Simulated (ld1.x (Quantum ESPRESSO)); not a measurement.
# Zn: generating and testing a TM potential

Do these settings give a usable potential? It is generated, then checked for transferability, scattering, ghosts and hardness.

Method: ld1.x (Quantum ESPRESSO) 7.5, PBE, scalar-relativistic.

## Step 1: Settings

Typed settings, in words:

* element: zinc (Zn, Z = 30)
* type: norm-conserving Troullier–Martins (Kleinman–Bylander form)
* frozen core: [Ar]
* valence charge: 12
* reference configuration: 3d10 4s2 4p0
* partial waves: 4s (bound): rc 1.80 bohr; 4p (bound, empty): rc 2.80 bohr; 3d (bound): rc 0.95 bohr
* local potential: the d channel
* core correction: not asked for

The outer shells as boxes (Hund's rule for the drawing; the calculation is spin-unpolarised):

```
[Ar] core
3d [↑↓][↑↓][↑↓][↑↓][↑↓]
4s [↑↓]
4p [  ][  ][  ]
```

The nodes and maxima of the atom's own shells, from an earlier all-electron run, set the scale for the radii.

All-electron outer shells of the reference configuration (PBE, scalar-relativistic, ld1.x):

```json
{"shell": "3s", "level (eV)": "-129.23", "outermost node (bohr)": "0.28", "outermost maximum (bohr)": "0.59"}
{"shell": "3p", "level (eV)": "-83.40", "outermost node (bohr)": "0.25", "outermost maximum (bohr)": "0.59"}
{"shell": "3d", "level (eV)": "-10.14", "outermost node (bohr)": "–", "outermost maximum (bohr)": "0.57"}
{"shell": "4s", "level (eV)": "-5.98", "outermost node (bohr)": "0.85", "outermost maximum (bohr)": "2.09"}
{"shell": "4p", "level (eV)": "-1.12", "outermost node (bohr)": "0.92", "outermost maximum (bohr)": "3.08"}
```

## Step 2: Generating the potential

Zn.in

```
 &input
   title='Zn', zed=30., rel=1, dft='PBE', iswitch=3,
   config='[Ar] 3d10 4s2 4p0',
   nld=3, rlderiv=3.05, eminld=-3.0, emaxld=5.0, deld=0.02
 /
 &inputp
   pseudotype=2, tm=.true., lloc=2,
   nlcc=.false.,
   file_pseudopw='Zn.UPF', file_wfcaegen='ae.wfc', file_wfcncgen='nc.wfc', file_beta='beta', file_chi='chi'
 /
3
4S  1  0   2.00   0.00  1.80  1.80  0.0
4P  2  1   0.00   0.00  2.80  2.80  0.0
3D  3  2  10.00   0.00  0.95  0.95  0.0
 &test
   configts(1)='3d10 4s2 4p0'
 /
```

Command:

```bash
$ ld1.x < Zn.in > Zn.out
```

Output in Zn.out (without the banner and most projector matrices):

```text
     Program LD1 v.7.5
     --------------------------- All-electron run ----------------------------

     Zn
     scalar relativistic calculation

     atomic number is 30.00
     dft =PBE   lsd =0 sic =0 latt =0  beta=0.20 tr2=1.0E-14
     Exchange-correlation= PBE
                           (   1   4   3   4   0   0   0)
     mesh =1201 r(mesh) =  99.36527 a.u. xmin = -7.00 dx = 0.01250
     1 Ry =  13.60569312 eV, c = 137.03599908

     n l     nl                  e(Ry)          e(Ha)          e(eV)
     1 0     1S 1( 2.00)      -700.1289      -350.0645     -9525.7391
     2 0     2S 1( 2.00)       -85.1358       -42.5679     -1158.3320
     2 1     2P 1( 6.00)       -73.7947       -36.8974     -1004.0284
     3 0     3S 1( 2.00)        -9.4984        -4.7492      -129.2320
     3 1     3P 1( 6.00)        -6.1299        -3.0650       -83.4022
     3 2     3D 1(10.00)        -0.7453        -0.3726       -10.1401
     4 0     4S 1( 2.00)        -0.4394        -0.2197        -5.9784
     4 1     4P 1( 0.00)        -0.0820        -0.0410        -1.1157

     final scf error:  2.0E-15 reached in  27 iterations

     Etot =   -3592.040867 Ry,   -1796.020433 Ha,  -48872.205716 eV

     Ekin =    3649.231452 Ry,    1824.615726 Ha,   49650.323265 eV
     Encl =   -8655.752198 Ry,   -4327.876099 Ha, -117767.508157 eV
     Eh   =    1557.506062 Ry,     778.753031 Ha,   21190.949512 eV
     Exc  =    -143.026182 Ry,     -71.513091 Ha,   -1945.970336 eV

     normalization and overlap integrals

     s(1S/1S) =  1.000000  <r> =   0.0503  <r2> =    0.0034  r(max) =   0.0329
     s(2S/2S) =  1.000000  <r> =   0.2262  <r2> =    0.0604  r(max) =   0.1894
     s(2P/2P) =  1.000000  <r> =   0.1983  <r2> =    0.0482  r(max) =   0.1513
     s(3S/3S) =  1.000000  <r> =   0.6810  <r2> =    0.5360  r(max) =   0.5908
     s(3P/3P) =  1.000000  <r> =   0.7133  <r2> =    0.6015  r(max) =   0.5908
     s(3D/3D) =  1.000000  <r> =   0.9115  <r2> =    1.1324  r(max) =   0.5691
     s(4S/4S) =  1.000000  <r> =   2.6547  <r2> =    8.2934  r(max) =   2.0882
     s(4P/4P) =  1.000000  <r> =   4.3426  <r2> =   23.2889  r(max) =   3.0765

     ------------------------ End of All-electron run ------------------------

     --------------------- Generating NC pseudopotential ---------------------

      Generating local pot.: lloc=2, matching radius rcloc =   0.9500

      Wfc   4S  rcut= 1.820  Using Troullier-Martins method

      Wfc   4P  rcut= 2.784  Using Troullier-Martins method

     ------------------- End of pseudopotential generation -------------------

     [... the all-electron block is printed once more ...]


     Computing logarithmic derivative in   3.05742
     Computing logarithmic derivative in   3.05742
     Computing the partial wave expansion
     R is outside the sphere for l=    0 j= 0.00
     R is outside the sphere for l=    1 j= 0.00
       no projector for channel:   2

     ---------------------- Testing the pseudopotential ----------------------

     Zn
     scalar relativistic calculation

     atomic number is 30.00   valence charge is 12.00
     dft =PBE   lsd =0 sic =0 latt =0  beta=0.20 tr2=1.0E-14
     mesh =1201 r(mesh) =  99.36527 xmin = -7.00 dx = 0.01250

     n l     nl             e AE (Ry)        e PS (Ry)    De AE-PS (Ry)
     3 2     3D   1(10.00)       -0.74529       -0.74529        0.00001
     1 0     4S   1( 2.00)       -0.43941       -0.43941        0.00000
     2 1     4P   1( 0.00)       -0.08200       -0.08200       -0.00000

     eps = 7.4E-15  iter = 32

     Etot =   -3592.040867 Ry,   -1796.020433 Ha,  -48872.205716 eV
     Etotps =  -124.219241 Ry,     -62.109621 Ha,   -1690.088874 eV

     Ekin =     194.261506 Ry,      97.130753 Ha,    2643.062442 eV
     Encl =    -422.550222 Ry,    -211.275111 Ha,   -5749.088655 eV
     Ehrt =     121.327597 Ry,      60.663799 Ha,    1650.746055 eV
     Ecxc =     -18.279983 Ry,      -9.139992 Ha,    -248.711846 eV
     Epseu=       1.021861 Ry,       0.510931 Ha,      13.903129 eV

     ---------------------- End of pseudopotential test ----------------------
```

It took 1.6 s on 1 thread of Neoverse-V1, shared host. This counts the later configuration tests of the new file too.

Partial waves on a coarse radial grid (AE all-electron, PS pseudo):

| r (bohr) | 3d AE | 3d PS |
| --- | --- | --- |
| 0.140 | 0.2419 | 0.0963 |
| 0.280 | 0.6926 | 0.5347 |
| 0.420 | 0.9609 | 0.9877 |
| 0.560 | 1.0359 | 1.1050 |
| 0.700 | 0.9978 | 1.0187 |
| 0.840 | 0.9111 | 0.9118 |
| 0.980 | 0.8107 | 0.8107 |
| 1.120 | 0.7121 | 0.7121 |
| 1.260 | 0.6218 | 0.6218 |
| 1.400 | 0.5415 | 0.5415 |
| 1.540 | 0.4714 | 0.4714 |
| 1.680 | 0.4105 | 0.4105 |
| 1.820 | 0.3578 | 0.3578 |
| 1.960 | 0.3122 | 0.3122 |
| 2.100 | 0.2728 | 0.2728 |
| 2.240 | 0.2386 | 0.2386 |
| 2.380 | 0.2089 | 0.2089 |
| 2.520 | 0.1830 | 0.1830 |
| 2.660 | 0.1604 | 0.1604 |
| 2.800 | 0.1408 | 0.1408 |
| 2.940 | 0.1236 | 0.1236 |
| 3.080 | 0.1085 | 0.1085 |
| 3.220 | 0.0953 | 0.0953 |
| 3.360 | 0.0838 | 0.0838 |
| 3.500 | 0.0737 | 0.0737 |
| 3.640 | 0.0648 | 0.0648 |

## Step 3: Testing the new file in other configurations

Zn.test.in

```
 &input
   title='Zn', zed=30., rel=1, dft='PBE', iswitch=2,
   config='[Ar] 3d10 4s2 4p0'
 /
 &test
   file_pseudo='Zn.UPF', nconf=8,
   configts(1)='3d10 4s2 4p0',
   configts(2)='3d10 4s1 4p0',
   configts(3)='3d10 4s0 4p0',
   configts(4)='3d9 4s0 4p0',
   configts(5)='3d10 4s1 4p1',
   configts(6)='3d8 4s0 4p0',
   configts(7)='3d10 4s1.5 4p0',
   configts(8)='3d10 4s0 4p1'
 /
```

Command:

```bash
$ ld1.x < Zn.test.in > Zn.test.out
```

Zn.test.out, the pseudopotential blocks, each with the warnings that came before it:

```text
     ---------------------- Testing the pseudopotential ----------------------

     Zn
     scalar relativistic calculation

     atomic number is 30.00   valence charge is 12.00
     dft =PBE   lsd =0 sic =0 latt =0  beta=0.20 tr2=1.0E-14
     mesh =1201 r(mesh) =  99.36527 xmin = -7.00 dx = 0.01250

     n l     nl             e AE (Ry)        e PS (Ry)    De AE-PS (Ry)
     3 2     3D   1(10.00)       -0.74529       -0.74529        0.00001
     1 0     4S   1( 2.00)       -0.43941       -0.43941        0.00000
     2 1     4P   1( 0.00)       -0.08200       -0.08200       -0.00000

     eps = 8.1E-15  iter = 35

     Etot =   -3592.040867 Ry,   -1796.020433 Ha,  -48872.205716 eV
     Etotps =  -124.219241 Ry,     -62.109621 Ha,   -1690.088873 eV

     Ekin =     194.261506 Ry,      97.130753 Ha,    2643.062441 eV
     Encl =    -422.550222 Ry,    -211.275111 Ha,   -5749.088652 eV
     Ehrt =     121.327597 Ry,      60.663799 Ha,    1650.746054 eV
     Ecxc =     -18.279983 Ry,      -9.139992 Ha,    -248.711846 eV
     Epseu=       1.021861 Ry,       0.510931 Ha,      13.903129 eV

     ---------------------- End of pseudopotential test ----------------------

     ---------------------- Testing the pseudopotential ----------------------

     Zn
     [...]
     n l     nl             e AE (Ry)        e PS (Ry)    De AE-PS (Ry)
     3 2     3D   1(10.00)       -1.45234       -1.44660       -0.00574  !
     1 0     4S   1( 1.00)       -1.02881       -1.02814       -0.00067
     2 1     4P   1( 0.00)       -0.57164       -0.57159       -0.00005

     eps = 3.7E-15  iter = 28

     Etot =   -3591.314101 Ry,   -1795.657050 Ha,  -48862.317563 eV
     Etotps =  -123.492623 Ry,     -61.746311 Ha,   -1680.202729 eV
     dEtot_ae =       0.726766 Ry
     dEtot_ps =       0.726618 Ry,   Delta E=       0.000148 Ry

     [...]
     ---------------------- End of pseudopotential test ----------------------

     ---------------------- Testing the pseudopotential ----------------------

     Zn
     [...]
     n l     nl             e AE (Ry)        e PS (Ry)    De AE-PS (Ry)
     3 2     3D   1(10.00)       -2.26787       -2.25306       -0.01481  !
     1 0     4S   1( 0.00)       -1.69262       -1.68876       -0.00386
     2 1     4P   1( 0.00)       -1.15083       -1.14981       -0.00102

     eps = 4.4E-15  iter = 17

     Etot =   -3589.958585 Ry,   -1794.979293 Ha,  -48843.874834 eV
     Etotps =  -122.138991 Ry,     -61.069496 Ha,   -1661.785636 eV
     dEtot_ae =       2.082281 Ry
     dEtot_ps =       2.080250 Ry,   Delta E=       0.002032 Ry

     [...]
     ---------------------- End of pseudopotential test ----------------------

     Warning: n=1, l=0 expected 0 nodes, found 1
     Warning: n=2, l=1 expected 0 nodes, found 1
     ---------------------- Testing the pseudopotential ----------------------

     Zn
     [...]
     n l     nl             e AE (Ry)        e PS (Ry)    De AE-PS (Ry)
     3 2     3D   1( 9.00)       -3.72772       -3.72972        0.00200
     1 0     4S   1( 0.00)       -2.61361       -2.61361        0.00000
     2 1     4P   1( 0.00)       -1.95828       -1.95828        0.00000

     eps = 3.6E-15  iter = 12

     Etot =   -3586.979404 Ry,   -1793.489702 Ha,  -48803.341013 eV
     Etotps =  -119.168079 Ry,     -59.584040 Ha,   -1621.364314 eV
     dEtot_ae =       5.061462 Ry
     dEtot_ps =       5.051162 Ry,   Delta E=       0.010300 Ry

     [...]
     ---------------------- End of pseudopotential test ----------------------

     ---------------------- Testing the pseudopotential ----------------------

     Zn
     [...]
     n l     nl             e AE (Ry)        e PS (Ry)    De AE-PS (Ry)
     3 2     3D   1(10.00)       -0.90727       -0.90412       -0.00315
     1 0     4S   1( 1.00)       -0.54398       -0.54353       -0.00046
     2 1     4P   1( 1.00)       -0.15440       -0.15439       -0.00001

     eps = 5.5E-15  iter = 32

     Etot =   -3591.667036 Ry,   -1795.833518 Ha,  -48867.119490 eV
     Etotps =  -123.845564 Ry,     -61.922782 Ha,   -1685.004737 eV
     dEtot_ae =       0.373831 Ry
     dEtot_ps =       0.373677 Ry,   Delta E=       0.000154 Ry

     [...]
     ---------------------- End of pseudopotential test ----------------------

     ---------------------- Testing the pseudopotential ----------------------

     Zn
     [...]
     n l     nl             e AE (Ry)        e PS (Ry)    De AE-PS (Ry)
     3 2     3D   1( 8.00)       -5.39104       -5.43721        0.04617  !
     1 0     4S   1( 0.00)       -3.64200       -3.64200        0.00000
     2 1     4P   1( 0.00)       -2.88474       -2.88474        0.00000

     eps = 2.4E-15  iter = 12

     Etot =   -3582.436132 Ry,   -1791.218066 Ha,  -48741.526649 eV
     Etotps =  -114.602662 Ry,     -57.301331 Ha,   -1559.248644 eV
     dEtot_ae =       9.604734 Ry
     dEtot_ps =       9.616579 Ry,   Delta E=      -0.011845 Ry

     [...]
     ---------------------- End of pseudopotential test ----------------------

     ---------------------- Testing the pseudopotential ----------------------

     Zn
     [...]
     n l     nl             e AE (Ry)        e PS (Ry)    De AE-PS (Ry)
     3 2     3D   1(10.00)       -1.08333       -1.08087       -0.00247
     1 0     4S   1( 1.50)       -0.72323       -0.72306       -0.00017
     2 1     4P   1( 0.00)       -0.31180       -0.31181        0.00001

     eps = 8.8E-15  iter = 27

     Etot =   -3591.751244 Ry,   -1795.875622 Ha,  -48868.265197 eV
     Etotps =  -123.929622 Ry,     -61.964811 Ha,   -1686.148411 eV
     dEtot_ae =       0.289623 Ry
     dEtot_ps =       0.289619 Ry,   Delta E=       0.000004 Ry

     [...]
     ---------------------- End of pseudopotential test ----------------------

     ---------------------- Testing the pseudopotential ----------------------

     Zn
     [...]
     n l     nl             e AE (Ry)        e PS (Ry)    De AE-PS (Ry)
     3 2     3D   1(10.00)       -1.58374       -1.57439       -0.00935  !
     1 0     4S   1( 0.00)       -1.11084       -1.10870       -0.00214
     2 1     4P   1( 1.00)       -0.63824       -0.63771       -0.00053

     eps = 4.4E-15  iter = 20

     Etot =   -3590.849298 Ry,   -1795.424649 Ha,  -48855.993599 eV
     Etotps =  -123.028875 Ry,     -61.514438 Ha,   -1673.893122 eV
     dEtot_ae =       1.191569 Ry
     dEtot_ps =       1.190366 Ry,   Delta E=       0.001203 Ry

     [...]
     ---------------------- End of pseudopotential test ----------------------
```

Energies count from the reference configuration 3d10 4s2 4p0; the error is all-electron less pseudo. A star marks tests that logged a warning.

| valence configuration | charge | ΔE all-electron (eV) | error AE − PS (meV) |
| --- | --- | --- | --- |
| 3d10 4s1 4p0 | +1 | 9.888 | +2.0 |
| 3d10 4s0 4p0 | +2 | 28.331 | +28 |
| 3d9 4s0 4p0 * | +3 | 68.865 | +140 |
| 3d10 4s1 4p1 | 0 | 5.086 | +2.1 |
| 3d8 4s0 4p0 | +4 | 130.679 | -161 |
| 3d10 4s1.5 4p0 | +0.5 | 3.941 | +0.1 |
| 3d10 4s0 4p1 | +1 | 16.212 | +16 |

## Step 4: Scattering by logarithmic derivatives

Taken from the files of the generation run. The phase is arctan(r·u′/u) with u = r·R, unwrapped, with energies in Ry. A pole is an energy at which the radial function vanishes at the test radius. The pseudo phase is shifted by a multiple of π to meet the all-electron one at the reference energy. Levels narrower than the energy grid can be missing from the poles. The last column is the largest difference on the grid between −1 and +1 Ry.

```tsv
channel	radius (bohr)	reference (Ry)	poles AE	poles PS	window around the reference with phases within 0.05 rad (Ry)	largest difference near zero (rad)
s	3.06	-0.44	0.26	0.25, 2.97	below 1.4	0.011
p	3.06	-0.08	1.12	1.09	below 2.2	0.004
d	3.06	-0.75	-0.72, 2.70	-0.72, 2.72	below 4.6	0.008
```

Phases (rad) along the scan:

| E (Ry) | s AE | s PS | d AE | d PS |
| --- | --- | --- | --- | --- |
| -3.00 | 1.359 | 1.359 | 1.389 | 1.389 |
| -2.52 | 1.332 | 1.332 | 1.373 | 1.373 |
| -2.04 | 1.291 | 1.291 | 1.353 | 1.353 |
| -1.56 | 1.217 | 1.217 | 1.324 | 1.324 |
| -1.08 | 1.026 | 1.025 | 1.266 | 1.266 |
| -0.60 | -0.121 | -0.122 | -1.801 | -1.801 |
| -0.12 | -1.381 | -1.382 | -1.948 | -1.948 |
| 0.36 | -1.601 | -1.605 | -2.148 | -2.147 |
| 0.84 | -1.713 | -1.724 | -2.806 | -2.798 |
| 1.32 | -1.823 | -1.863 | -4.071 | -4.062 |
| 1.80 | -2.014 | -2.247 | -4.485 | -4.481 |
| 2.28 | -2.598 | -4.055 | -4.636 | -4.632 |
| 2.76 | -3.916 | -4.612 | -4.721 | -4.718 |
| 3.24 | -4.379 | -4.840 | -4.790 | -4.785 |
| 3.72 | -4.533 | -5.447 | -4.865 | -4.857 |
| 4.20 | -4.610 | -7.359 | -4.983 | -4.965 |
| 4.68 | -4.659 | -7.650 | -5.291 | -5.222 |

## Step 5: Plane-wave convergence, by spherical Bessel functions

This step uses the generator's waves and projectors in a separate script. Basis: spherical Bessel functions vanishing at 20 bohr, q² up to the cutoff; potential fixed at the reference.

All-electron valence levels (Ry): 4s -0.4394, 4p -0.0820, 3d -0.7453. The lowest levels of each channel (Ry) by cutoff; the last column sums, over occupied levels, occupation times the distance from the level at 400 Ry. A positive value at high cutoff is not a bound level.

| cutoff (Ry) | s #1 | s #2 | p #1 | p #2 | d #1 | f #1 | Σ f·Δε (mRy) |
| --- | --- | --- | --- | --- | --- | --- | --- |
| 8 | -1.3428 | -0.4210 | -0.0817 | 0.0509 | 0.0655 | 0.1145 | 8144.0 |
| 15 | -8.8338 | -0.4355 | -0.0820 | 0.0509 | 0.0654 | 0.1145 | 8113.8 |
| 25 | -19.5649 | -0.4381 | -0.0820 | 0.0506 | 0.0653 | 0.1145 | 8107.2 |
| 40 | -29.4325 | -0.4394 | -4.3953 | -0.0820 | 0.0650 | 0.1145 | 8102.4 |
| 55 | -33.7641 | -0.4394 | -8.3686 | -0.0820 | 0.0647 | 0.1145 | 8098.8 |
| 90 | -37.5026 | -0.4394 | -13.4585 | -0.0820 | 0.0181 | 0.1145 | 7632.9 |
| 120 | -38.2955 | -0.4394 | -15.1776 | -0.0820 | -0.3613 | 0.1145 | 3839.3 |
| 180 | -38.5093 | -0.4394 | -15.8404 | -0.0820 | -0.7132 | 0.1145 | 319.6 |
| 260 | -38.5130 | -0.4394 | -15.8799 | -0.0820 | -0.7449 | 0.1145 | 2.4 |
| 400 | -38.5175 | -0.4394 | -15.8826 | -0.0820 | -0.7452 | 0.1145 | 0.0 |

The sum stays within 10 mRy from 260 Ry and within 1 mRy only somewhere over 300 Ry. The sum leaves out empty levels, which can need more. Ghost test: ghost states, bound below the all-electron valence or empty levels of the same l: s at -524.1 eV, p at -216.1 eV.

## Step 6: Summary of results

```
                                                quantity                             value
               cutoffs for 10 and 1 mRy, occupied levels            260 Ry and over 300 Ry
                                            bound ghosts  s at -524.06 eV, p at -216.09 eV
                            largest test error (AE − PS)         -161 meV, for 3d8 4s0 4p0
largest phase difference near zero energy, channels read                         0.011 rad
```

What this shows: A bound ghost (s, p) makes it unfit for use: electrons can fall into a state that the atom doesn't have. By total energies transferability is fair for so large an energy: the largest error is 161 meV on 130.7 eV, for 3d8 4s0 4p0. That test lies far up in energy; among those under 40 eV, nearer to bonding, the largest error is 28 meV. It counts as very hard, with 260 Ry needed at the looser tolerance. The tighter tolerance needs over 300 Ry, and converged work needs a cutoff nearer that. The slowest occupied level is 3d: taken alone it needs 260 Ry to come within 1 mRy, against 30 Ry for 4s. Near zero energy the phases of the channels with partial waves agree within 0.011 rad.
